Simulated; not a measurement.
# Na2Al: under pressure, part 3 of 4

This session takes Na2Al and sets out to follow cell and modes under pressure.

DFT PBE, scalar-relativistic, plane waves, PAW. The steps go on from the part before. The cell was made up by rule, so the compound may not exist in this form.

**5. Elastic constants at 2 GPa**

Contents of input.yaml:

```yaml
crystal:
  lattice:
    - [-1.5211078309, 1.5211078309, 7.7795314441]
    - [1.5211078309, -1.5211078309, 7.7795314441]
    - [1.5211078309, 1.5211078309, -7.7795314441]
  atoms:
    - { symbol: Na, position: [0.6534878469, 0.6534878469, 0.0] }
    - { symbol: Na, position: [0.3465121531, 0.3465121531, 0.0] }
    - { symbol: Al, position: [0.0, 0.0, 0.0] }
basis:
  ecutwfc: 420
kpoints:
  mp_grid: { grid: [20, 20, 20] }
hamiltonian:
  xc: pbe
scf:
  occupations: { method: fermi_dirac, width: 0.15 }
output:
  forces: true
  stress: true
  eigenvalues: true
elastic:
  mode: relaxed_ion
  amplitude: 0.005
  stencil: two_point
```

Command:

```console
$ dft run input.yaml --threads 1 --pin off --max-ram 3072MiB --backend cpu --events-out ev --progress --plain --runs-dir out
```

Log:

```text
Warning: RAYON_NUM_THREADS=1 ignored (pool sized by the plan → 1); use --threads N
band count auto-derived: 16 (N_el = 21.0; filled up to band 11; 15 by the electrons, moments and atoms)
Engine: dft, x86_64-unknown-linux-gnu
Pseudopotentials: kind: paw
Pseudopotential: Na, paw, valence charge 9, recommended cutoff 420 eV (normal), Na.paw
Pseudopotential: Al, paw, valence charge 3, recommended cutoff 420 eV (normal), Al.paw
Functional definition: PBE
  parameter kappa = 0.804
  parameter beta = 0.06672455060314922
  exchange = pbe_x(kappa = kappa, mu = beta*pi^2/3)
  correlation = pbe_c(beta = beta)
Crystal: 3 atoms, lattice volume = 72.000 Å³
Basis set: ecut = 420 eV, 1397 PW (Γ), exchange–correlation on 120×120×120 points (8 copies of the dense FFT grid, shifted against one another)
Bands: 16, of which v1, the nominal top of the filled ones, is band 11 counted from 1 (10 counted from 0)
Symmetry: 16 space group operations
Space group: I4/mmm (ITA 139), of the structure as read, at distance tolerance 4.2e-5 Å
k-points: 641 of 8000
Non-local potential: Na, projectors of the file, l = 0: 3, l = 1: 2, l = 2: 1
Non-local potential: Al, projectors of the file, l = 0: 2, l = 1: 2, l = 2: 1
PAW form: soft (Blöchl's): semilocal exchange-correlation on the pseudo side does not see the compensation charge
PAW one-centre angular grid: Na, 110 points (default); XC on 64 Gauss nodes
PAW one-centre angular grid: Al, 110 points (default); XC on 64 Gauss nodes
Initial density: superposition of atomic densities (neutral atoms: chi_scale 0, normalization atom), corrected by the library's trained network
Initial wavefunctions: pseudopotential atomic-orbital guess
Functional: x = pbe(κ = 0.804, μ = 0.2195149727645171), c = pbe(β = 0.06672455060314922)
SCF iter   1: F=—  HF=-3509.825333 eV  |F-HF|=—  |Δ(HF+E_count)|=         —  Δρ=1.46e-3  dr2=1.13e-2  ethr=1.77e-3  ⟨swp⟩=5.1  Hψ=51358  notcnv=0
preconditioner: auto → Kerker (q_TF=auto, 2.222 Å⁻¹)  [metal: Δε(μ)=0.001 eV  Ē_g=6.719 eV  σ=0.150 eV  W_gap=0.00  n_scr=12 (ndim 8)  ℏωp=9.8 eV  f_vac=0.000  D(μ)=1.37/eV (n_scr^D=4)]
SCF iter   2: F=—  HF=-3509.823782 eV  |F-HF|=—  |Δ(HF+E_count)|=   1.55e-3  Δρ=1.05e-3  dr2=5.86e-3  ethr=5.36e-5  ⟨swp⟩=1.0  Hψ=15388  notcnv=0
SCF iter   3: F=—  HF=-3509.823008 eV  |F-HF|=—  |Δ(HF+E_count)|=   7.74e-4  Δρ=3.74e-4  dr2=1.75e-4  ethr=2.79e-5  ⟨swp⟩=1.0  Hψ=10261  notcnv=0
SCF iter   4: F=—  HF=-3509.822973 eV  |F-HF|=—  |Δ(HF+E_count)|=   3.41e-5  Δρ=1.65e-4  dr2=2.85e-5  ethr=8.34e-7  ⟨swp⟩=2.3  Hψ=16949  notcnv=0
SCF iter   5: F=—  HF=-3509.822967 eV  |F-HF|=—  |Δ(HF+E_count)|=   6.94e-6  Δρ=5.79e-5  dr2=5.70e-6  ethr=1.36e-7  ⟨swp⟩=2.8  Hψ=16314  notcnv=0
SCF iter   6: F=—  HF=-3509.822965 eV  |F-HF|=—  |Δ(HF+E_count)|=   1.55e-6  Δρ=1.21e-5  dr2=2.05e-7  ethr=2.71e-8  ⟨swp⟩=1.8  Hψ=13623  notcnv=0
SCF iter   7: F=—  HF=-3509.822975 eV  |F-HF|=—  |Δ(HF+E_count)|=   9.93e-6  Δρ=2.20e-6  dr2=7.80e-9  ethr=9.76e-10  ⟨swp⟩=2.1  Hψ=12454  notcnv=0
SCF iter   8: F=—  HF=-3509.822975 eV  |F-HF|=—  |Δ(HF+E_count)|=   1.03e-9  Δρ=6.81e-7  dr2=6.86e-10  ethr=3.71e-11  ⟨swp⟩=1.8  Hψ=12756  notcnv=0
SCF iter   9: F=—  HF=-3509.822975 eV  |F-HF|=—  |Δ(HF+E_count)|=  1.47e-10  Δρ=1.66e-7  dr2=3.71e-11  ethr=3.27e-12  ⟨swp⟩=2.4  Hψ=15801  notcnv=0
SCF iter  10: F=—  HF=-3509.822975 eV  |F-HF|=—  |Δ(HF+E_count)|=  1.36e-11  Δρ=2.30e-8  dr2=4.47e-13  ethr=1.77e-13 (applied; sched 1.00e-12)  ⟨swp⟩=2.7  Hψ=14922  notcnv=0
SCF iter  11: F=-3509.822975 eV  HF=-3509.822975 eV  |F-HF|=4.55e-13  |Δ(HF+E_count)|=  4.55e-13  Δρ=4.96e-9  dr2=1.88e-14  ethr=1.00e-12  ⟨swp⟩=4.1  Hψ=28639  notcnv=0
the search or the solves at the SCF's close seem to have found levels that the self-consistency loop had missed (the run counts 1). By its estimate they hold under 1e-12 electrons; where the run keeps them, the occupations were computed again with them
SCF 1 converged in 11 iterations: F = -3509.822975 eV  dr2 = 1.88e-14
relax step   1: F+E_penalty+E_count = -3509.82297491 eV  Δ(F+E_penalty+E_count) = +0.000e0 eV  max|allowed force component| = 4.322e-4 eV/Å  Δτ_max = 0.0000 Å  (11 SCF iters, accepted)
Initial density: handed on by an earlier stage of this run
Initial wavefunctions: pseudopotential atomic-orbital guess (no wavefunctions were taken with the density)
iter 1 solved again at ethr=3.65e-6 eV; its pass at ethr=3.10e-3 eV (dr2=7.67e-4 eV) is discarded
SCF iter   1: F=—  HF=-3509.823117 eV  |F-HF|=—  |Δ(HF+E_count)|=         —  Δρ=6.50e-4  dr2=6.53e-4  ethr=3.65e-6  ⟨swp⟩=2.3  Hψ=71765  notcnv=0
preconditioner: auto → Kerker (q_TF=auto, 2.222 Å⁻¹)  [metal: Δε(μ)=0.005 eV  Ē_g=6.701 eV  σ=0.150 eV  W_gap=0.01  n_scr=12 (ndim 8)  ℏωp=9.8 eV  f_vac=0.000  D(μ)=1.38/eV (n_scr^D=4)]
SCF iter   2: F=—  HF=-3509.823025 eV  |F-HF|=—  |Δ(HF+E_count)|=   9.22e-5  Δρ=3.59e-4  dr2=2.62e-4  ethr=3.11e-6  ⟨swp⟩=1.0  Hψ=10256  notcnv=0
SCF iter   3: F=—  HF=-3509.822969 eV  |F-HF|=—  |Δ(HF+E_count)|=   5.61e-5  Δρ=5.03e-5  dr2=2.80e-6  ethr=1.25e-6  ⟨swp⟩=1.0  Hψ=10311  notcnv=0
SCF iter   4: F=—  HF=-3509.822965 eV  |F-HF|=—  |Δ(HF+E_count)|=   3.74e-6  Δρ=9.97e-6  dr2=6.87e-8  ethr=1.33e-8  ⟨swp⟩=2.6  Hψ=16274  notcnv=0
SCF iter   5: F=—  HF=-3509.822975 eV  |F-HF|=—  |Δ(HF+E_count)|=   9.88e-6  Δρ=3.52e-6  dr2=9.26e-9  ethr=3.27e-10  ⟨swp⟩=2.7  Hψ=17854  notcnv=0
SCF iter   6: F=—  HF=-3509.822975 eV  |F-HF|=—  |Δ(HF+E_count)|=   2.39e-9  Δρ=1.35e-6  dr2=1.59e-9  ethr=4.41e-11  ⟨swp⟩=2.0  Hψ=15416  notcnv=0
SCF iter   7: F=—  HF=-3509.822975 eV  |F-HF|=—  |Δ(HF+E_count)|=  6.71e-10  Δρ=2.95e-7  dr2=7.18e-11  ethr=7.56e-12  ⟨swp⟩=2.0  Hψ=15666  notcnv=0
SCF iter   8: F=—  HF=-3509.822975 eV  |F-HF|=—  |Δ(HF+E_count)|=  2.27e-12  Δρ=8.31e-8  dr2=1.02e-11  ethr=3.42e-13 (applied; sched 1.00e-12)  ⟨swp⟩=1.2  Hψ=10473  notcnv=0
SCF iter   9: F=—  HF=-3509.822975 eV  |F-HF|=—  |Δ(HF+E_count)|=  9.09e-13  Δρ=1.76e-8  dr2=4.02e-13  ethr=4.85e-14 (applied; sched 1.00e-12)  ⟨swp⟩=2.2  Hψ=14712  notcnv=0
SCF iter  10: F=-3509.822975 eV  HF=-3509.822975 eV  |F-HF|=1.36e-12  |Δ(HF+E_count)|=  9.09e-13  Δρ=3.65e-9  dr2=1.49e-14  ethr=1.00e-12  ⟨swp⟩=3.7  Hψ=27612  notcnv=0
SCF 2 converged in 10 iterations: F = -3509.822975 eV  dr2 = 1.49e-14
relax step   2: F+E_penalty+E_count = -3509.82297499 eV  Δ(F+E_penalty+E_count) = -7.780e-8 eV  max|allowed force component| = 7.185e-5 eV/Å  Δτ_max = 0.0002 Å  (10 SCF iters, accepted)
Initial wavefunctions: those handed on with the density
iter 1 solved again at ethr=3.55e-11 eV; its pass at ethr=3.10e-3 eV (dr2=7.46e-9 eV) is discarded
SCF iter   1: F=—  HF=-3509.822979 eV  |F-HF|=—  |Δ(HF+E_count)|=         —  Δρ=1.10e-6  dr2=8.58e-9  ethr=3.55e-11  ⟨swp⟩=2.1  Hψ=57671  notcnv=0
preconditioner: auto → Kerker (q_TF=auto, 2.222 Å⁻¹)  [metal: Δε(μ)=0.001 eV  Ē_g=6.706 eV  σ=0.150 eV  W_gap=0.00  n_scr=12 (ndim 8)  ℏωp=9.8 eV  f_vac=0.000  D(μ)=1.38/eV (n_scr^D=4)]
SCF iter   2: F=—  HF=-3509.822975 eV  |F-HF|=—  |Δ(HF+E_count)|=   4.08e-6  Δρ=7.09e-7  dr2=4.00e-9  ethr=3.55e-11  ⟨swp⟩=2.0  Hψ=14564  notcnv=0
SCF iter   3: F=—  HF=-3509.822975 eV  |F-HF|=—  |Δ(HF+E_count)|=  6.67e-10  Δρ=2.82e-7  dr2=3.64e-11  ethr=1.91e-11  ⟨swp⟩=1.1  Hψ=10293  notcnv=0
SCF iter   4: F=—  HF=-3509.822975 eV  |F-HF|=—  |Δ(HF+E_count)|=  3.82e-11  Δρ=1.09e-7  dr2=4.05e-12  ethr=1.74e-13 (applied; sched 1.00e-12)  ⟨swp⟩=2.4  Hψ=17770  notcnv=0
SCF iter   5: F=—  HF=-3509.822975 eV  |F-HF|=—  |Δ(HF+E_count)|=  1.00e-11  Δρ=3.76e-8  dr2=7.65e-13  ethr=1.93e-14 (applied; sched 1.00e-12)  ⟨swp⟩=2.8  Hψ=17235  notcnv=0
SCF iter   6: F=-3509.822975 eV  HF=-3509.822975 eV  |F-HF|=9.09e-13  |Δ(HF+E_count)|=  4.55e-13  Δρ=9.31e-9  dr2=6.65e-14  ethr=1.00e-12  ⟨swp⟩=2.1  Hψ=35577  notcnv=0
SCF 3 converged in 6 iterations: F = -3509.822975 eV  dr2 = 6.65e-14
relax step   3: F+E_penalty+E_count = -3509.82297499 eV  Δ(F+E_penalty+E_count) = -2.210e-9 eV  max|allowed force component| = 6.191e-9 eV/Å  Δτ_max = 0.0000 Å  (6 SCF iters, accepted)
iter 1 solved again at ethr=8.68e-8 eV; its pass at ethr=3.10e-3 eV (dr2=1.82e-5 eV) is discarded
SCF iter   1: F=—  HF=-3509.822968 eV  |F-HF|=—  |Δ(HF+E_count)|=         —  Δρ=6.95e-7  dr2=1.67e-10  ethr=8.68e-8  ⟨swp⟩=2.8  Hψ=75063  notcnv=0
eigensolver tolerance schedule: the retry pair's looser diagonalisation over-reported the residual by 109069.34 of it (diagonalisation noise at an unbounded share of the residual, at the tolerance the schedule requests for it); recorded, not acted on — ethr = c·dr2/N_el stays at c = 1.0e-1
SCF iter   2: F=—  HF=-3509.822975 eV  |F-HF|=—  |Δ(HF+E_count)|=   6.67e-6  Δρ=3.99e-7  dr2=4.64e-11  ethr=7.95e-13 (applied; sched 1.00e-12)  ⟨swp⟩=3.1  Hψ=24569  notcnv=0
SCF iter   3: F=—  HF=-3509.822975 eV  |F-HF|=—  |Δ(HF+E_count)|=  1.14e-11  Δρ=2.44e-7  dr2=1.82e-11  ethr=2.21e-13 (applied; sched 1.00e-12)  ⟨swp⟩=2.0  Hψ=15418  notcnv=0
SCF iter   4: F=—  HF=-3509.822975 eV  |F-HF|=—  |Δ(HF+E_count)|=  2.73e-12  Δρ=1.39e-7  dr2=6.48e-12  ethr=8.67e-14 (applied; sched 1.00e-12)  ⟨swp⟩=2.0  Hψ=15143  notcnv=0
SCF iter   5: F=—  HF=-3509.822975 eV  |F-HF|=—  |Δ(HF+E_count)|=  9.09e-13  Δρ=9.73e-8  dr2=3.30e-12  ethr=3.09e-14 (applied; sched 1.00e-12)  ⟨swp⟩=1.0  Hψ=10256  notcnv=0
SCF iter   6: F=—  HF=-3509.822975 eV  |F-HF|=—  |Δ(HF+E_count)|=  9.09e-13  Δρ=7.73e-8  dr2=2.09e-12  ethr=1.57e-14 (applied; sched 1.00e-12)  ⟨swp⟩=1.0  Hψ=10256  notcnv=0
SCF iter   7: F=—  HF=-3509.822975 eV  |F-HF|=—  |Δ(HF+E_count)|=  9.09e-13  Δρ=4.14e-8  dr2=6.05e-13  ethr=9.97e-15 (applied; sched 1.00e-12)  ⟨swp⟩=2.0  Hψ=14105  notcnv=0
SCF iter   8: F=—  HF=-3509.822975 eV  |F-HF|=—  |Δ(HF+E_count)|=  4.55e-13  Δρ=2.10e-8  dr2=1.56e-13  ethr=2.88e-15 (applied; sched 1.00e-12)  ⟨swp⟩=2.0  Hψ=14184  notcnv=0
SCF iter   9: F=-3509.822975 eV  HF=-3509.822975 eV  |F-HF|=4.55e-13  |Δ(HF+E_count)|=  9.09e-13  Δρ=9.13e-9  dr2=2.97e-14  ethr=1.00e-12  ⟨swp⟩=3.7  Hψ=27133  notcnv=0
SCF 4 converged in 9 iterations: F = -3509.822975 eV  dr2 = 2.97e-14
Crystal: 3 atoms, lattice volume = 71.640 Å³
Basis set: ecut = 420 eV, 1393 PW (Γ), exchange–correlation on 120×120×120 points (8 copies of the dense FFT grid, shifted against one another)
Symmetry: 8 space group operations
k-points: 1166 of 8000
iter 1 solved again at ethr=5.24e-5 eV; its pass at ethr=3.10e-3 eV (dr2=1.10e-2 eV) is discarded
SCF iter   1: F=—  HF=-3509.820986 eV  |F-HF|=—  |Δ(HF+E_count)|=         —  Δρ=7.21e-3  dr2=1.13e-2  ethr=5.24e-5  ⟨swp⟩=1.2  Hψ=119147  notcnv=0
preconditioner: auto → Kerker (q_TF=auto, 2.224 Å⁻¹)  [metal: Δε(μ)=0.001 eV  Ē_g=6.724 eV  σ=0.150 eV  W_gap=0.00  n_scr=12 (ndim 8)  ℏωp=9.8 eV  f_vac=0.000  D(μ)=1.38/eV (n_scr^D=4)]
SCF iter   2: F=—  HF=-3509.818528 eV  |F-HF|=—  |Δ(HF+E_count)|=   2.46e-3  Δρ=3.25e-3  dr2=2.36e-3  ethr=5.24e-5  ⟨swp⟩=2.2  Hψ=27621  notcnv=0
SCF iter   3: F=—  HF=-3509.818277 eV  |F-HF|=—  |Δ(HF+E_count)|=   2.50e-4  Δρ=6.48e-4  dr2=1.47e-4  ethr=1.12e-5  ⟨swp⟩=1.3  Hψ=19992  notcnv=0
SCF iter   4: F=—  HF=-3509.818256 eV  |F-HF|=—  |Δ(HF+E_count)|=   2.16e-5  Δρ=1.07e-4  dr2=7.03e-6  ethr=6.98e-7  ⟨swp⟩=2.0  Hψ=27286  notcnv=0
SCF iter   5: F=—  HF=-3509.818252 eV  |F-HF|=—  |Δ(HF+E_count)|=   3.73e-6  Δρ=1.41e-5  dr2=2.66e-7  ethr=3.35e-8  ⟨swp⟩=1.0  Hψ=18669  notcnv=0
SCF iter   6: F=—  HF=-3509.818262 eV  |F-HF|=—  |Δ(HF+E_count)|=   1.04e-5  Δρ=3.11e-6  dr2=1.21e-8  ethr=1.27e-9  ⟨swp⟩=2.0  Hψ=21263  notcnv=0
SCF iter   7: F=—  HF=-3509.818262 eV  |F-HF|=—  |Δ(HF+E_count)|=   4.43e-9  Δρ=8.52e-7  dr2=7.47e-10  ethr=5.77e-11  ⟨swp⟩=1.9  Hψ=20304  notcnv=0
SCF iter   8: F=—  HF=-3509.818262 eV  |F-HF|=—  |Δ(HF+E_count)|=  4.37e-11  Δρ=1.52e-7  dr2=3.24e-11  ethr=3.56e-12  ⟨swp⟩=1.9  Hψ=20422  notcnv=0
SCF iter   9: F=—  HF=-3509.818262 eV  |F-HF|=—  |Δ(HF+E_count)|=  3.64e-12  Δρ=2.98e-8  dr2=1.44e-12  ethr=1.54e-13 (applied; sched 1.00e-12)  ⟨swp⟩=1.5  Hψ=20249  notcnv=0
SCF iter  10: F=-3509.818262 eV  HF=-3509.818262 eV  |F-HF|=9.09e-13  |Δ(HF+E_count)|=  9.09e-13  Δρ=7.94e-9  dr2=6.22e-14  ethr=1.00e-12  ⟨swp⟩=4.2  Hψ=61614  notcnv=0
SCF 5 converged in 10 iterations: F = -3509.818262 eV  dr2 = 6.22e-14
relax step   1: F+E_penalty+E_count = -3509.81826225 eV  Δ(F+E_penalty+E_count) = +0.000e0 eV  max|allowed force component| = 5.312e-3 eV/Å  Δτ_max = 0.0000 Å  (10 SCF iters, accepted)
iter 1 solved again at ethr=2.35e-7 eV; its pass at ethr=3.10e-3 eV (dr2=4.93e-5 eV) is discarded
SCF iter   1: F=—  HF=-3509.818276 eV  |F-HF|=—  |Δ(HF+E_count)|=         —  Δρ=8.13e-5  dr2=4.97e-5  ethr=2.35e-7  ⟨swp⟩=1.3  Hψ=95959  notcnv=0
preconditioner: auto → Kerker (q_TF=auto, 2.224 Å⁻¹)  [metal: Δε(μ)=0.002 eV  Ē_g=6.722 eV  σ=0.150 eV  W_gap=0.00  n_scr=12 (ndim 8)  ℏωp=9.8 eV  f_vac=0.000  D(μ)=1.38/eV (n_scr^D=4)]
SCF iter   2: F=—  HF=-3509.818268 eV  |F-HF|=—  |Δ(HF+E_count)|=   7.67e-6  Δρ=5.17e-5  dr2=2.19e-5  ethr=2.35e-7  ⟨swp⟩=1.0  Hψ=18655  notcnv=0
Step cancelled. What follows is not a result of the run: it is the report of the last solve that finished, which converged after 10 SCF iterations.
Free energy (F): -3509.818262 eV
Harris-Foulkes:  -3509.818262 eV  (|F-HF|=9.09e-13)
Internal energy: -3509.717221 eV  (E = F + TS)
E sigma→0 (E₀):  -3509.767742 eV
Entropy (-TS):   -0.101041 eV (-33.680 meV/atom)
Fermi energy:    4.028142 eV
--- Per-component energies (eV) ---
  E_band       = -433.033076
  E_kinetic    = 261.999933
  E_local      = -2824.324219  (includes V_loc(G=0)·N_el)
  E_nonlocal   = 241.616473
  E_hartree    = 1048.855422
  E_xc         = -116.154721
  E_vxc        = -127.123668  (∫ρ·V_xc dr)
  E_paw        = -993.411077  (= ΣΔE_a)
  E_vpaw       = -82.912369  (= ΣTr[D̂ρ^β])
  E_aug_tail   = -0.000063  (compensation charges beyond the density's cutoff)
  E_ewald      = -1128.298969
  E_smearing   = -0.101041  (= −TS)
  E_closure    = 0.000000  (closes the sum)
  Σ components = -3509.818262   (vs F -3509.818262, Δ=0.00e0)
--- Forces (eV/Å), atoms counted from 1 ---
  atom   1  Na    -0.00000000     0.00000000     0.00531183
  atom   2  Na     0.00000000    -0.00000000    -0.00531183
  atom   3  Al    -0.00000000     0.00000000    -0.00000000
  max |Σ_I F_I| component: 1.73e-18 eV/Å
End of that report.
Error: SIGTERM received: cancelled by the caller after 2 completed SCF iterations
```

It took 4.4 min on 1 thread of Intel Xeon Platinum 8375C at 2.90GHz (Ice Lake), shared host.

The run hit its time limit, so its numbers aren't used.

[end of part 3 of 4]
